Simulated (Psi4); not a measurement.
# GeH2 (SMILES [H][Ge][H]) at M06-2X/cc-pV5Z (density fitting, sweep point 4)

What is the vertical singlet–triplet gap of GeH2 at M06-2X/cc-pV5Z (density fitting, sweep point 4)? 

The calculation is run with Psi4 1.11.

## Step 1: The molecule

GeH2 has 3 atoms, charge 0, and is taken as a singlet. As SMILES, `[H][Ge][H]`. The shape comes from GFN2-xTB, which is rough for such elements, and wasn't checked as a minimum.

Bond lengths: Ge1–H2 1.609 Å, Ge1–H3 1.607 Å. Angles: H2–Ge1–H3 86.5°.

## Step 2: A single-point energy at M06-2X/cc-pV5Z (density fitting, sweep point 4)

File calc.dat:

```
memory 1600 MB

molecule mol {
  0 1
  Ge     0.004590    -0.009050    -0.781020
  H      1.098840    -0.017820     0.398440
  H     -1.103430     0.026870     0.382580
  symmetry c1
}

set globals {
  reference rks
  puream true
  scf_type df
  dft_radial_points 99
  dft_spherical_points 590
}

energy('m06-2x/cc-pV5Z')
```

Launch:

```sh
$ psi4 calc.dat calc.out -n 1
```

calc.out:

```text
[...]
  Running in c1 symmetry.
[...]
  Nuclear repulsion =   21.301569509305626
[...]
  Multiplicity = 1
[...]
  Nalpha       = 17
  Nbeta        = 17
[...]
    Number of basis functions: 214
[...]
   @DF-RKS iter   1: -2076.55090208297906   -2.19744e+00   1.67176e-02 DIIS/ADIIS
[...]
   @DF-RKS iter   8: -2078.18591984718614   -1.62995e-08   2.32364e-07 DIIS
[...]
    Orbital Energies [Eh]
    ---------------------
    Doubly Occupied:
       1A   -401.005705     2A    -50.514736     3A    -45.040867
       4A    -45.037809     5A    -45.037101     6A     -6.498254
       7A     -4.667145     8A     -4.656971     9A     -4.654131
      10A     -1.404846    11A     -1.401318    12A     -1.398597
      13A     -1.390958    14A     -1.388466    15A     -0.574020
      16A     -0.359036    17A     -0.295465
[...]
  @DF-RKS Final Energy: -2078.18591984718614
   => Energetics <=
    Nuclear Repulsion Energy =             21.3015695093056259
    One-Electron Energy =               -2938.7352569905497148
    Two-Electron Energy =                 876.8540965643915115
    DFT Exchange-Correlation Energy =     -37.6063289303334400
    Empirical Dispersion Energy =           0.0000000000000000
    VV10 Nonlocal Energy =                  0.0000000000000000
    Total Energy =                      -2078.1859198471861419
[...]
 Multipole Moments:
 ------------------------------------------------------------------------------------
     Multipole            Electronic (a.u.)      Nuclear  (a.u.)        Total (a.u.)
 ------------------------------------------------------------------------------------
 L = 1.  Multiply by 2.5417464519 to convert [e a0] to [Debye]
 Dipole X            :         -0.0140352            0.0148500            0.0008148
 Dipole Y            :         -2.5311920            2.4299087           -0.1012832
 Dipole Z            :         -0.0000000           -0.0000000           -0.0000000
 Magnitude           :                                                    0.1012865
[...]
```

It took 26 s on 1 thread of Intel Xeon 6975P-C (Granite Rapids), shared host; peak memory 2.1 GiB.

## Step 3: The triplet, same level

File job.dat:

```
memory 1.6 GB

molecule {
  0 3
  Ge     0.004590    -0.009050    -0.781020
  H      1.098840    -0.017820     0.398440
  H     -1.103430     0.026870     0.382580
  symmetry c1
}

set reference uks
set puream true
set scf_type df
set dft_radial_points 99
set dft_spherical_points 590
set maxiter 150

energy_value, wavefunction = energy("m06-2x/cc-pV5Z", return_wfn=True)
```

Launch:

```sh
$ psi4 job.dat job.out -n 1
```

job.out:

```text
[...]
  Running in c1 symmetry.
[...]
  Nuclear repulsion =   21.301569509305626
[...]
  Multiplicity = 3
[...]
  Nalpha       = 18
  Nbeta        = 16
[...]
    Number of basis functions: 214
[...]
   @DF-UKS iter   1: -2076.46683004056968   -2.11337e+00   1.67981e-02 ADIIS/DIIS
[...]
   @DF-UKS iter   8: -2078.13509032559659   -2.97358e-07   8.30221e-07 DIIS
[...]
   @S^2 Observed:                2.003526909E+00
[...]
    Orbital Energies [Eh]
    ---------------------
    Alpha Occupied:
       1A   -401.011219     2A    -50.520394     3A    -45.045910
       4A    -45.044976     5A    -45.043402     6A     -6.504802
       7A     -4.668534     8A     -4.667338     9A     -4.663701
      10A     -1.404664    11A     -1.403976    12A     -1.403618
      13A     -1.401353    14A     -1.400792    15A     -0.609236
      16A     -0.377932    17A     -0.350892    18A     -0.239427
    Alpha Virtual:
      19A      0.028194    20A      0.053379    21A      0.098355
      22A      0.104746    23A      0.125144    24A      0.131156
      25A      0.155265    26A      0.160529    27A      0.166884
[...]
  @DF-UKS Final Energy: -2078.13509032559659
   => Energetics <=
    Nuclear Repulsion Energy =             21.3015695093056259
    One-Electron Energy =               -2938.5108813267261212
    Two-Electron Energy =                 876.6718601219781704
    DFT Exchange-Correlation Energy =     -37.5976386301538312
    Empirical Dispersion Energy =           0.0000000000000000
    VV10 Nonlocal Energy =                  0.0000000000000000
    Total Energy =                      -2078.1350903255965932
[...]
 Multipole Moments:
 ------------------------------------------------------------------------------------
     Multipole            Electronic (a.u.)      Nuclear  (a.u.)        Total (a.u.)
 ------------------------------------------------------------------------------------
 L = 1.  Multiply by 2.5417464519 to convert [e a0] to [Debye]
 Dipole X            :         -0.0160528            0.0148500           -0.0012027
 Dipole Y            :         -2.7493050            2.4299087           -0.3193962
 Dipole Z            :         -0.0000000           -0.0000000           -0.0000000
 Magnitude           :                                                    0.3193985
[...]
```

Run time: 40 s. Hardware: 1 thread of Intel Xeon 6975P-C (Granite Rapids), shared host; peak memory 2.1 GiB.

## Step 4: What came out

At M06-2X/cc-pV5Z (density fitting, sweep point 4):

| quantity | value |
| --- | --- |
| singlet: total energy | -2078.18592 Eh |
| singlet: dipole moment | 0.26 D |
| singlet: HOMO energy | -8.04 eV |
| singlet: LUMO energy | -2.22 eV |
| singlet: HOMO–LUMO gap | 5.82 eV |
| triplet: total energy | -2078.13509 Eh |
| triplet: dipole moment | 0.81 D |
| triplet: HOMO energy (highest over α and β) | -6.52 eV |
| triplet: LUMO energy (lowest over α and β) | -4.48 eV |
| triplet: ⟨S²⟩ | 2.004 |
| vertical energy of the triplet above the singlet | 1.383 eV |

In words: At this shape the triplet lies 1.38 eV (32 kcal/mol) above the singlet.
